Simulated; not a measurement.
# Cs4W: one candidate of a structure search, part 2 of 3

The task: take a trial cell of Cs4W to zero force and stress.

DFT PBE, scalar-relativistic, plane waves, PAW.

## (4) Full relaxation

The end of the coarse run is made exact in the group found at a tolerance of 0.06 Å and reduced to its primitive cell.

input.yaml

```yaml
crystal:
  lattice:
    - [7.1506009713, 0.0, 0.0]
    - [0.0, 7.1506009713, 0.0]
    - [0.0, 0.0, 7.1506009713]
  atoms:
    - { symbol: Cs, position: [0.5, 0.5, 0.5] }
    - { symbol: Cs, position: [0.0, 0.5, 0.5] }
    - { symbol: Cs, position: [0.5, 0.0, 0.5] }
    - { symbol: Cs, position: [0.5, 0.5, 0.0] }
    - { symbol: W, position: [0.0, 0.0, 0.0] }
basis:
  ecutwfc: 420
kpoints:
  mp_grid: { grid: [6, 6, 6] }
hamiltonian:
  xc: pbe
scf:
  occupations: { method: gaussian, width: 0.1 }
output:
  forces: true
  stress: true
  eigenvalues: true
  write_density: true
  write_potential: true
  elf: true
  volumetric_format: npy
relax:
  adjacent_minimum: "off"
  f_tol: 0.01
  max_steps: 80
  cell: { stress_tol: 0.05 }
```

The run is started by

```
dft run input.yaml --threads 1 --pin off --max-ram 2048MiB --backend cpu --events-out ev --progress --plain --runs-dir out
```

What it wrote:

```text
Warning: RAYON_NUM_THREADS=1 ignored (pool sized by the plan → 1); use --threads N
Engine: dft, aarch64-unknown-linux-gnu
Pseudopotentials: kind: paw
Pseudopotential: Cs, paw, valence charge 9, recommended cutoff 420 eV (normal), Cs.paw
Pseudopotential: W, paw, valence charge 14, recommended cutoff 420 eV (normal), W.paw
Functional definition: PBE
  parameter kappa = 0.804
  parameter beta = 0.06672455060314922
  exchange = pbe_x(kappa = kappa, mu = beta*pi^2/3)
  correlation = pbe_c(beta = beta)
Crystal: 5 atoms, lattice volume = 365.618 Å³
Basis set: ecut = 420 eV, 7123 PW (Γ), exchange–correlation on 96×96×96 points (8 copies of the dense FFT grid, shifted against one another)
Bands: 30, of which v1, the nominal top of the filled ones, is band 25 counted from 1 (24 counted from 0)
Symmetry: 48 space group operations
Space group: Pm-3m (ITA 221), of the structure as read, at distance tolerance 7.2e-5 Å
k-points: 20 of 216
Non-local potential: Cs, projectors of the file, l = 0: 3, l = 1: 2, l = 2: 2, l = 3: 2
Non-local potential: W, projectors of the file, l = 0: 3, l = 1: 2, l = 2: 2, l = 3: 1
PAW form: soft (Blöchl's): semilocal exchange-correlation on the pseudo side does not see the compensation charge
PAW one-centre angular grid: Cs, 194 points (default); XC on 64 Gauss nodes
PAW one-centre angular grid: W, 590 points (default); XC on 64 Gauss nodes
Initial density: superposition of atomic densities (neutral atoms: chi_scale 0, normalization atom), corrected by the library's trained network
Initial wavefunctions: pseudopotential atomic-orbital guess
Functional: x = pbe(κ = 0.804, μ = 0.2195149727645171), c = pbe(β = 0.06672455060314922)
SCF iter   1: F=—  HF=-33056.595472 eV  |F-HF|=—  |Δ(HF+E_count)|=         —  Δρ=1.52e-2  dr2=4.19e0  ethr=1.77e-3  ⟨swp⟩=9.3  Hψ=2986  notcnv=0
preconditioner: auto → LDOS  [metal: Δε(μ)=0.010 eV  Ē_g=0.897 eV  σ=0.100 eV  W_gap=0.05  n_scr=32 (ndim 8)  ℏωp=6.1 eV  f_vac=0.011  D(μ)=33.97/eV (n_scr^D=436)  β→1.0]
SCF iter   2: F=—  HF=-33056.534779 eV  |F-HF|=—  |Δ(HF+E_count)|=   6.07e-2  Δρ=5.65e-3  dr2=4.95e-1  ethr=1.77e-3  ⟨swp⟩=2.8  Hψ=853  notcnv=0
preconditioner: auto → Kerker (q_TF=auto, 1.958 Å⁻¹)  [metal: Δε(μ)=0.013 eV  Ē_g=0.843 eV  σ=0.100 eV  W_gap=0.07  n_scr=32 (ndim 8)  ℏωp=6.1 eV  f_vac=0.001  D(μ)=29.43/eV (n_scr^D=340)  β→0.5]
SCF iter   3: F=—  HF=-33056.540769 eV  |F-HF|=—  |Δ(HF+E_count)|=   5.99e-3  Δρ=1.71e-3  dr2=3.29e-2  ethr=9.90e-4  ⟨swp⟩=1.4  Hψ=618  notcnv=0
SCF iter   4: F=—  HF=-33056.546156 eV  |F-HF|=—  |Δ(HF+E_count)|=   5.39e-3  Δρ=5.56e-4  dr2=3.89e-3  ethr=6.58e-5  ⟨swp⟩=1.6  Hψ=628  notcnv=0
SCF iter   5: F=—  HF=-33056.547014 eV  |F-HF|=—  |Δ(HF+E_count)|=   8.58e-4  Δρ=1.04e-4  dr2=1.19e-4  ethr=7.77e-6  ⟨swp⟩=2.0  Hψ=715  notcnv=0
SCF iter   6: F=—  HF=-33056.547060 eV  |F-HF|=—  |Δ(HF+E_count)|=   4.61e-5  Δρ=3.55e-5  dr2=1.00e-5  ethr=2.38e-7  ⟨swp⟩=2.8  Hψ=1073  notcnv=0
SCF iter   7: F=—  HF=-33056.547157 eV  |F-HF|=—  |Δ(HF+E_count)|=   9.76e-5  Δρ=1.72e-5  dr2=2.75e-6  ethr=2.01e-8  ⟨swp⟩=2.0  Hψ=1015  notcnv=0
SCF iter   8: F=—  HF=-33056.547158 eV  |F-HF|=—  |Δ(HF+E_count)|=   5.56e-7  Δρ=6.39e-6  dr2=5.99e-7  ethr=5.50e-9  ⟨swp⟩=2.0  Hψ=697  notcnv=0
SCF iter   9: F=-33056.547158 eV  HF=-33056.547158 eV  |F-HF|=1.35e-8  |Δ(HF+E_count)|=   7.76e-8  Δρ=2.02e-6  dr2=6.76e-8  ethr=2.00e-10  ⟨swp⟩=13.1  Hψ=5314  notcnv=0
SCF 1 converged in 9 iterations: F = -33056.547158 eV  dr2 = 6.76e-8
relax step   1: F+E_penalty+E_count = -33056.54715808 eV  Δ(F+E_penalty+E_count) = +0.000e0 eV  max|allowed force component| = 1.337e-29 eV/Å  Δτ_max = 0.0000 Å  P = +0.411 GPa  Ω = 365.618 Å³  (9 SCF iters, dr2 threshold 1.00e-7 eV, accepted)
Crystal: 5 atoms, lattice volume = 370.525 Å³
Basis set: ecut = 420 eV, 7153 PW (Γ), exchange–correlation on 96×96×96 points (8 copies of the dense FFT grid, shifted against one another)
Initial density: handed on by an earlier stage of this run
Initial wavefunctions: those handed on with the density
iter 1 solved again at ethr=6.16e-4 eV; its pass at ethr=3.10e-3 eV (dr2=3.08e-1 eV) is discarded
SCF iter   1: F=—  HF=-33056.568780 eV  |F-HF|=—  |Δ(HF+E_count)|=         —  Δρ=4.13e-3  dr2=3.21e-1  ethr=6.16e-4  ⟨swp⟩=1.0  Hψ=2630  notcnv=0
preconditioner: auto → Kerker (q_TF=auto, 1.954 Å⁻¹)  [metal: Δε(μ)=0.004 eV  Ē_g=0.860 eV  σ=0.100 eV  W_gap=0.02  n_scr=32 (ndim 8)  ℏωp=6.1 eV  f_vac=0.001  D(μ)=31.65/eV (n_scr^D=388)]
SCF iter   2: F=—  HF=-33056.559285 eV  |F-HF|=—  |Δ(HF+E_count)|=   9.50e-3  Δρ=1.01e-3  dr2=1.65e-2  ethr=6.16e-4  ⟨swp⟩=1.0  Hψ=600  notcnv=0
SCF iter   3: F=—  HF=-33056.559086 eV  |F-HF|=—  |Δ(HF+E_count)|=   1.99e-4  Δρ=1.74e-4  dr2=2.89e-4  ethr=3.30e-5  ⟨swp⟩=1.6  Hψ=617  notcnv=0
SCF iter   4: F=—  HF=-33056.559324 eV  |F-HF|=—  |Δ(HF+E_count)|=   2.39e-4  Δρ=1.39e-4  dr2=2.87e-4  ethr=5.77e-7  ⟨swp⟩=2.6  Hψ=1077  notcnv=0
SCF iter   5: F=—  HF=-33056.559320 eV  |F-HF|=—  |Δ(HF+E_count)|=   4.13e-6  Δρ=5.81e-5  dr2=4.47e-5  ethr=5.75e-7  ⟨swp⟩=1.0  Hψ=600  notcnv=0
SCF iter   6: F=—  HF=-33056.559320 eV  |F-HF|=—  |Δ(HF+E_count)|=   4.24e-7  Δρ=1.14e-5  dr2=1.72e-6  ethr=8.93e-8  ⟨swp⟩=1.5  Hψ=614  notcnv=0
SCF iter   7: F=-33056.559320 eV  HF=-33056.559320 eV  |F-HF|=6.67e-8  |Δ(HF+E_count)|=   2.98e-7  Δρ=2.51e-6  dr2=8.36e-8  ethr=8.44e-10  ⟨swp⟩=13.7  Hψ=4731  notcnv=0
SCF 2 converged in 7 iterations: F = -33056.559320 eV  dr2 = 8.36e-8
relax step   2: F+E_penalty+E_count = -33056.55932008 eV  Δ(F+E_penalty+E_count) = -1.216e-2 eV  max|allowed force component| = 3.701e-30 eV/Å  Δτ_max = 0.0000 Å  P = +0.387 GPa  Ω = 370.525 Å³  energy of the carried Pulay correction = -5.956e-5 eV  (7 SCF iters, dr2 threshold 4.22e-7 eV, accepted)
Crystal: 5 atoms, lattice volume = 427.134 Å³
Basis set: ecut = 420 eV, 8385 PW (Γ), exchange–correlation on 96×96×96 points (8 copies of the dense FFT grid, shifted against one another)
SCF iter   1: F=—  HF=-33057.474282 eV  |F-HF|=—  |Δ(HF+E_count)|=         —  Δρ=2.98e-2  dr2=1.86e1  ethr=3.10e-3  ⟨swp⟩=7.8  Hψ=2885  notcnv=0
preconditioner: auto → LDOS  [metal: Δε(μ)=0.004 eV  Ē_g=1.071 eV  σ=0.100 eV  W_gap=0.02  n_scr=56 (ndim 8)  ℏωp=5.7 eV  f_vac=0.019  D(μ)=39.36/eV (n_scr^D=460)  β→1.0]
SCF iter   2: F=—  HF=-33056.647581 eV  |F-HF|=—  |Δ(HF+E_count)|=   8.27e-1  Δρ=9.58e-3  dr2=1.76e0  ethr=3.10e-3  ⟨swp⟩=2.5  Hψ=835  notcnv=0
preconditioner: auto → Kerker (q_TF=auto, 1.908 Å⁻¹)  [metal: Δε(μ)=0.002 eV  Ē_g=0.852 eV  σ=0.100 eV  W_gap=0.01  n_scr=56 (ndim 8)  ℏωp=5.7 eV  f_vac=0.008  D(μ)=37.12/eV (n_scr^D=460)  β→0.5]
SCF iter   3: F=—  HF=-33056.691482 eV  |F-HF|=—  |Δ(HF+E_count)|=   4.39e-2  Δρ=1.23e-2  dr2=2.97e0  ethr=3.10e-3  ⟨swp⟩=1.9  Hψ=676  notcnv=0
SCF iter   4: F=—  HF=-33056.658983 eV  |F-HF|=—  |Δ(HF+E_count)|=   3.25e-2  Δρ=4.23e-3  dr2=4.07e-1  ethr=3.10e-3  ⟨swp⟩=1.4  Hψ=715  notcnv=0
SCF iter   5: F=—  HF=-33056.661640 eV  |F-HF|=—  |Δ(HF+E_count)|=   2.66e-3  Δρ=2.99e-3  dr2=2.23e-1  ethr=8.14e-4  ⟨swp⟩=1.1  Hψ=647  notcnv=0
SCF iter   6: F=—  HF=-33056.656107 eV  |F-HF|=—  |Δ(HF+E_count)|=   5.53e-3  Δρ=4.27e-4  dr2=6.61e-4  ethr=4.45e-4  ⟨swp⟩=1.6  Hψ=623  notcnv=0
SCF iter   7: F=—  HF=-33056.656431 eV  |F-HF|=—  |Δ(HF+E_count)|=   3.25e-4  Δρ=1.10e-4  dr2=1.35e-4  ethr=1.32e-6  ⟨swp⟩=2.8  Hψ=783  notcnv=0
SCF iter   8: F=—  HF=-33056.656624 eV  |F-HF|=—  |Δ(HF+E_count)|=   1.93e-4  Δρ=2.11e-4  dr2=1.12e-3  ethr=2.71e-7  ⟨swp⟩=2.0  Hψ=730  notcnv=0
SCF iter   9: F=—  HF=-33056.656594 eV  |F-HF|=—  |Δ(HF+E_count)|=   3.05e-5  Δρ=2.71e-5  dr2=1.79e-5  ethr=2.71e-7  ⟨swp⟩=2.0  Hψ=707  notcnv=0
SCF iter  10: F=—  HF=-33056.656594 eV  |F-HF|=—  |Δ(HF+E_count)|=   1.17e-7  Δρ=7.69e-6  dr2=7.80e-7  ethr=3.58e-8  ⟨swp⟩=1.8  Hψ=636  notcnv=0
SCF iter  11: F=-33056.656594 eV  HF=-33056.656594 eV  |F-HF|=1.28e-8  |Δ(HF+E_count)|=   1.18e-7  Δρ=1.54e-6  dr2=3.60e-8  ethr=7.50e-10  ⟨swp⟩=15.1  Hψ=4981  notcnv=0
SCF 3 converged in 11 iterations: F = -33056.656594 eV  dr2 = 3.60e-8
relax step   3: F+E_penalty+E_count = -33056.65659367 eV  Δ(F+E_penalty+E_count) = -9.727e-2 eV  max|allowed force component| = 8.132e-30 eV/Å  Δτ_max = 0.0000 Å  P = +0.189 GPa  Ω = 427.134 Å³  energy of the carried Pulay correction = -6.936e-4 eV  (11 SCF iters, dr2 threshold 3.75e-7 eV, accepted)
[... 15 lines left out ...]
relax step   4: F+E_penalty+E_count = -33056.70313764 eV  Δ(F+E_penalty+E_count) = -4.654e-2 eV  max|allowed force component| = 9.282e-30 eV/Å  Δτ_max = 0.0000 Å  P = +0.054 GPa  Ω = 490.902 Å³  energy of the carried Pulay correction = -1.308e-3 eV  (11 SCF iters, dr2 threshold 8.90e-8 eV, accepted)
[... 15 lines left out ...]
relax step   5: F+E_penalty+E_count = -33056.70751226 eV  Δ(F+E_penalty+E_count) = -4.375e-3 eV  max|allowed force component| = 1.331e-29 eV/Å  Δτ_max = 0.0000 Å  P = +0.006 GPa  Ω = 515.002 Å³  energy of the carried Pulay correction = -1.518e-3 eV  (11 SCF iters, dr2 threshold 7.35e-9 eV, accepted)
Basis set: ecut = 420 eV, 10059 PW (Γ), exchange–correlation on 108×108×108 points (8 copies of the dense FFT grid, shifted against one another)
Initial wavefunctions: pseudopotential atomic-orbital guess (no wavefunctions were taken with the density)
iter 1 solved again at ethr=2.51e-4 eV; its pass at ethr=3.10e-3 eV (dr2=1.26e-1 eV) is discarded
SCF iter   1: F=—  HF=-33056.713531 eV  |F-HF|=—  |Δ(HF+E_count)|=         —  Δρ=1.79e-4  dr2=1.09e-4  ethr=2.51e-4  ⟨swp⟩=1.9  Hψ=3564  notcnv=0
eigensolver tolerance schedule: the retry pair's looser diagonalisation over-reported the residual by 1149.82 of it (diagonalisation noise at an unbounded share of the residual, at the tolerance the schedule requests for it); recorded, not acted on — ethr = c·dr2/N_el stays at c = 1.0e-1
preconditioner: auto → LDOS  [metal: Δε(μ)=0.007 eV  Ē_g=0.819 eV  σ=0.100 eV  W_gap=0.04  n_scr=56 (ndim 8)  ℏωp=5.2 eV  f_vac=0.041  D(μ)=42.62/eV (n_scr^D=484)  β→1.0]
SCF iter   2: F=—  HF=-33056.716733 eV  |F-HF|=—  |Δ(HF+E_count)|=   3.20e-3  Δρ=5.16e-5  dr2=5.00e-5  ethr=2.18e-7  ⟨swp⟩=4.0  Hψ=1726  notcnv=0
SCF iter   3: F=—  HF=-33056.716710 eV  |F-HF|=—  |Δ(HF+E_count)|=   2.26e-5  Δρ=1.46e-5  dr2=2.41e-6  ethr=1.00e-7  ⟨swp⟩=1.4  Hψ=611  notcnv=0
SCF iter   4: F=—  HF=-33056.716865 eV  |F-HF|=—  |Δ(HF+E_count)|=   1.55e-4  Δρ=4.52e-6  dr2=2.82e-7  ethr=4.82e-9  ⟨swp⟩=3.1  Hψ=1166  notcnv=0
SCF iter   5: F=—  HF=-33056.716865 eV  |F-HF|=—  |Δ(HF+E_count)|=   3.35e-8  Δρ=4.40e-6  dr2=3.57e-7  ethr=5.63e-10  ⟨swp⟩=2.2  Hψ=1123  notcnv=0
SCF iter   6: F=—  HF=-33056.716865 eV  |F-HF|=—  |Δ(HF+E_count)|=   9.47e-9  Δρ=1.40e-6  dr2=3.67e-8  ethr=5.63e-10  ⟨swp⟩=1.3  Hψ=612  notcnv=0
SCF iter   7: F=—  HF=-33056.716865 eV  |F-HF|=—  |Δ(HF+E_count)|=   1.44e-9  Δρ=1.72e-7  dr2=4.94e-10  ethr=7.33e-11  ⟨swp⟩=2.0  Hψ=701  notcnv=0
SCF iter   8: F=—  HF=-33056.716865 eV  |F-HF|=—  |Δ(HF+E_count)|=  3.13e-10  Δρ=8.67e-8  dr2=5.56e-11  ethr=1.00e-12  ⟨swp⟩=3.4  Hψ=1334  notcnv=0
SCF iter   9: F=-33056.716865 eV  HF=-33056.716865 eV  |F-HF|=2.18e-11  |Δ(HF+E_count)|=  7.28e-12  Δρ=2.41e-8  dr2=4.31e-12  ethr=1.00e-12  ⟨swp⟩=9.7  Hψ=3396  notcnv=0
SCF 6 converged in 9 iterations: F = -33056.716865 eV  dr2 = 4.31e-12
relax step   6: F+E_penalty+E_count = -33056.71686522 eV  Δ(F+E_penalty+E_count) = -9.353e-3 eV  max|allowed force component| = 9.808e-30 eV/Å  Δτ_max = 0.0000 Å  P = +0.044 GPa  Ω = 515.002 Å³  stress off target by 4.37e-2 GPa  SCF on the basis re-selected at this cell (its energy is not comparable with the rows above)  (9 SCF iters)
basis re-selected at this cell: Δ(F+E_penalty+E_count) = -9.353e-3 eV, ΔP = +0.037 GPa vs the last step (what re-selecting the basis moved, of the pressure what is left beyond the Pulay correction that the steps carried, after the strain that the cell walked since its last selection, with what the two solves' SCF thresholds leave and, on support functions, any second-order correction that the steps lacked; it is no measure of the basis error at this ecutwfc). The dense FFT grid was sized anew with the basis: this SCF ran on 54×54×54 points, the steps before it on 48×48×48, so part of this shift can come from that change (see relax.cell in the input reference). This SCF's stress stands 4.37e-2 GPa from its target on what of the cell is left free (relax.cell.stress_tol is 5.00e-2 GPa) and its largest allowed force component is 9.81e-30 eV/Å (relax.f_tol is 1.00e-2 eV/Å): within both
SCF converged after 9 iterations
Free energy (F): -33056.716865 eV
Harris-Foulkes:  -33056.716865 eV  (|F-HF|=2.18e-11)
Internal energy: -33056.503903 eV  (E = F + TS)
E sigma→0 (E₀):  -33056.610384 eV
Entropy (-TS):   -0.212962 eV (-42.592 meV/atom)
Fermi energy:    2.364489 eV
--- Per-component energies (eV) ---
  E_band       = -725.144086
  E_kinetic    = 1003.992235
  E_local      = -3498.188590  (includes V_loc(G=0)·N_el)
  E_nonlocal   = 129.490068
  E_hartree    = 1286.908971
  E_xc         = -949.431871
  E_vxc        = -724.977327  (∫ρ·V_xc dr)
  E_paw        = -28830.779980  (= ΣΔE_a)
  E_vpaw       = -209.278305  (= ΣTr[D̂ρ^β])
  E_aug_tail   = -0.000067  (compensation charges beyond the density's cutoff)
  E_ewald      = -2198.494669
  E_smearing   = -0.212962  (= −TS)
  E_closure    = 0.000000  (closes the sum)
  Σ components = -33056.716865   (vs F -33056.716865, Δ=0.00e0)
--- Forces (eV/Å), atoms counted from 1 ---
  atom   1  Cs     0.00000000    -0.00000000     0.00000000
  atom   2  Cs     0.00000000     0.00000000     0.00000000
  atom   3  Cs     0.00000000     0.00000000     0.00000000
  atom   4  Cs    -0.00000000     0.00000000     0.00000000
  atom   5  W     -0.00000000     0.00000000     0.00000000
  max |Σ_I F_I| component: 2.42e-29 eV/Å
--- Stress (GPa, compression-positive) ---
        0.043660       0.000000      -0.000000
        0.000000       0.043660       0.000000
       -0.000000       0.000000       0.043660
  P = ⅓ Tr σ = 0.0437 GPa (0.437 kbar)
--- Band table (eV; the first three rows and the last of 20) ---
  k-point 0: bands = ["-71.6611", "-35.8835", "-35.8835", "-35.8835", "-22.2719", "-21.7698", "-21.7698", "-21.7598", "-9.4484", "-9.4484", "-9.4484", "-8.5207", "-8.5207", "-8.5207", "-8.5158", "-8.5158", "-8.5158", "-8.3598", "-8.3598", "-8.3598", "0.1398", "1.4886", "2.2669", "2.2669", "2.2817", "2.2817", "2.2817", "2.7304", "2.7304", "2.7304"]
  k-point 1: bands = ["-71.6611", "-35.8835", "-35.8835", "-35.8835", "-22.2710", "-21.7700", "-21.7697", "-21.7607", "-9.4475", "-9.4475", "-9.3959", "-8.5255", "-8.5208", "-8.5208", "-8.5165", "-8.5165", "-8.5160", "-8.4248", "-8.3606", "-8.3606", "0.1939", "1.4771", "2.2771", "2.2883", "2.3015", "2.3038", "2.3038", "2.7134", "2.7412", "2.7412"]
  k-point 2: bands = ["-71.6611", "-35.8836", "-35.8835", "-35.8835", "-22.2691", "-21.7708", "-21.7697", "-21.7623", "-9.4456", "-9.4456", "-9.2604", "-8.6151", "-8.5210", "-8.5210", "-8.5178", "-8.5178", "-8.5163", "-8.5047", "-8.3621", "-8.3621", "0.3214", "1.3744", "2.3311", "2.3423", "2.3470", "2.3470", "2.3483", "2.6720", "2.7608", "2.7608"]
  k-point 19: bands = ["-71.6611", "-35.8835", "-35.8835", "-35.8835", "-22.2604", "-21.7713", "-21.7713", "-21.7713", "-9.1441", "-9.1441", "-9.1441", "-8.7683", "-8.7107", "-8.7107", "-8.5484", "-8.5484", "-8.5484", "-8.4947", "-8.4947", "-8.4947", "0.5162", "2.1488", "2.1488", "2.1488", "2.4452", "2.4452", "2.8396", "2.8396", "2.8396", "2.8732"]
--- Relaxed structure (5 steps of the walk, 5 accepted, 1 SCFs on fresh bases) ---
  F+E_penalty+E_count = -33056.71686522 eV   max|allowed force component| = 9.808e-30 eV/Å   (the final SCF, on the basis selected at the relaxed cell)
  cell:  # Å, volume = 515.0022 Å³
    - [8.015606151052511, 8.429955860744963e-33, 3.0814879110195774e-33]
    - [8.429955860744963e-33, 8.01560615105251, 0.0]
    - [2.5679065925163142e-33, 0.0, 8.015606151052511]
  atoms:
    - { symbol: Cs, position: [0.49999999999999994, 0.49999999999999994, 0.49999999999999994] }
    - { symbol: Cs, position: [8.41681855916977e-38, 0.49999999999999994, 0.49999999999999994] }
    - { symbol: Cs, position: [0.49999999999999994, -3.5070076793827915e-38, 0.49999999999999994] }
    - { symbol: Cs, position: [0.49999999999999994, 0.49999999999999994, -3.070258277777107e-46] }
    - { symbol: W, position: [-4.76953049734429e-37, 1.1397775090784795e-37, -8.76751929449849e-38] }
```

Run time: 1.9 min. Hardware: 1 thread of Arm Neoverse V1, shared host; peak memory 0.72 GiB.

The steps of the relaxation:

```csv
step,energy from step 1 (eV/cell),largest force component (eV/Å),pressure (GPa),volume (Å³)
1,0.0000,0.0000,0.41,365.62
2,-0.0122,0.0000,0.39,370.52
3,-0.1094,0.0000,0.19,427.13
4,-0.1560,0.0000,0.05,490.90
5,-0.1604,0.0000,0.01,515.00
6,-0.1697,0.0000,0.04,515.00
```

Step 1 is the start. Step 6 repeats the geometry before it on a plane-wave basis chosen anew for that cell, so its energy need not be comparable with the rows above.

|  | before | after | change |
| --- | --- | --- | --- |
| a (Å) | 7.151 | 8.016 | +12.1 % |
| b (Å) | 7.151 | 8.016 | +12.1 % |
| c (Å) | 7.151 | 8.016 | +12.1 % |
| volume (Å³/atom) | 73.12 | 103.00 | +40.9 % |
| shortest distance (Å) | 3.575 | 4.008 | +12.1 % |
| space group (0.01 Å) | Pm-3m | Pm-3m | same |

The run keeps the 48 symmetry operations of the start, so it could not have lowered the symmetry.

Density in a lattice plane of the grid's cell (edges 8.02 and 8.02 Å, at 0.000 of the third edge), which holds Cs and W.

Ten even steps from '0' (0.00 e/Å³) to '9' (5.17 e/Å³):
```
983000000000000000000038
321000000000000000000012
000000000000000000000000
000000000000000000000000
000000000000000000000000
000000000000000000000000
000000000000000000000000
000000000011111000000000
000000000121112100000000
000000000120002100000000
000000000121112100000000
000000000011111000000000
000000000000000000000000
000000000000000000000000
000000000000000000000000
000000000000000000000000
000000000000000000000000
321000000000000000000012
983000000000000000000038
795100000000000000000159
```
Columns run along the first of these edges and rows up along the second, over one cell in 24 and 20 even steps from the bottom left corner. Atoms in the plane (fractional): Cs at (0.50, 0.50), W at (1.00, 1.00).

ELF in the same plane.

Ten even steps from '0' (0.00) to '9' (0.89):
```
676223321000000012332267
553333321000000012333335
223344311000000011344332
233443210000000001234433
233322100000000000122333
222110000124442100001122
111000001579997510000011
000000015899999851000000
000000027996369972000000
000000038981018983000000
000000027996369972000000
000000015899999851000000
111000001579997510000011
222110000124442100001122
233322100000000000122333
233443210000000001234433
223344311000000011344332
553333321000000012333335
676223321000000012332267
047322221000000012222374
```
Columns run along the first of these edges and rows up along the second, over one cell in 24 and 20 even steps from the bottom left corner. Atoms in the plane (fractional): Cs at (0.50, 0.50), W at (1.00, 1.00).

Both are smooth fields of the valence electrons: close to the nuclei they are not physical.

Maxima of ELF outside the ion cores: 0.46 between the atoms, 1.9 Å from W.

## (5) Changed: basis.precision f64, occupations.width 0.05, eigensolver.kind davidson

input.yaml

```yaml
crystal:
  lattice:
    - [8.0156061511, 0.0, 0.0]
    - [0.0, 8.0156061511, 0.0]
    - [0.0, 0.0, 8.0156061511]
  atoms:
    - { symbol: Cs, position: [0.5, 0.5, 0.5] }
    - { symbol: Cs, position: [0.0, 0.5, 0.5] }
    - { symbol: Cs, position: [0.5, 0.0, 0.5] }
    - { symbol: Cs, position: [0.5, 0.5, 0.0] }
    - { symbol: W, position: [0.0, 0.0, 0.0] }
basis:
  ecutwfc: 420
  precision: f64
kpoints:
  mp_grid: { grid: [6, 6, 6] }
hamiltonian:
  xc: pbe
scf:
  occupations: { method: gaussian, width: 0.05 }
  eigensolver: { kind: davidson }
output:
  forces: true
  eigenvalues: true
  stress: true
```

The run is started by

```
dft run input.yaml --threads 1 --pin off --max-ram 2048MiB --backend cpu --events-out ev --progress --plain --runs-dir out
```

What it wrote, cut to the lines that bear on the results:

```text
Warning: RAYON_NUM_THREADS=1 ignored (pool sized by the plan → 1); use --threads N
[...]
Pseudopotentials: kind: paw
Pseudopotential: Cs, paw, valence charge 9, recommended cutoff 420 eV (normal), Cs.paw
Pseudopotential: W, paw, valence charge 14, recommended cutoff 420 eV (normal), W.paw
Functional definition: PBE
[...]
Crystal: 5 atoms, lattice volume = 515.002 Å³
[...]
  atom   2  Cs    -0.00000000     0.00000000    -0.00000000
  atom   3  Cs     0.00000000     0.00000000     0.00000000
  atom   4  Cs     0.00000000     0.00000000     0.00000000
  atom   5  W      0.00000000     0.00000000    -0.00000000
[...]
--- Stress (GPa, compression-positive) ---
        0.017703       0.000000       0.000000
        0.000000       0.017703       0.000000
        0.000000       0.000000       0.017703
  P = ⅓ Tr σ = 0.0177 GPa (0.177 kbar)
--- Band table (eV; the first three rows and the last of 20) ---
[...]
```

It took 44 s on 1 thread of Arm Neoverse V1, shared host; peak memory 0.64 GiB.

```csv
run,ending,energy change,pressure (GPa),gap (eV),force (eV/Å),cycles,time
step 4,converged,0,0.0,0.00,0.00,-,1.9 min
variant,converged,+4.4 meV/atom (σ→0),0.0,0.00,0.00,15,44 s
```

Changing the arithmetic precision, smearing and solver moves the energy by +4.4 meV/atom (σ→0 values).

[end of part 2 of 3]
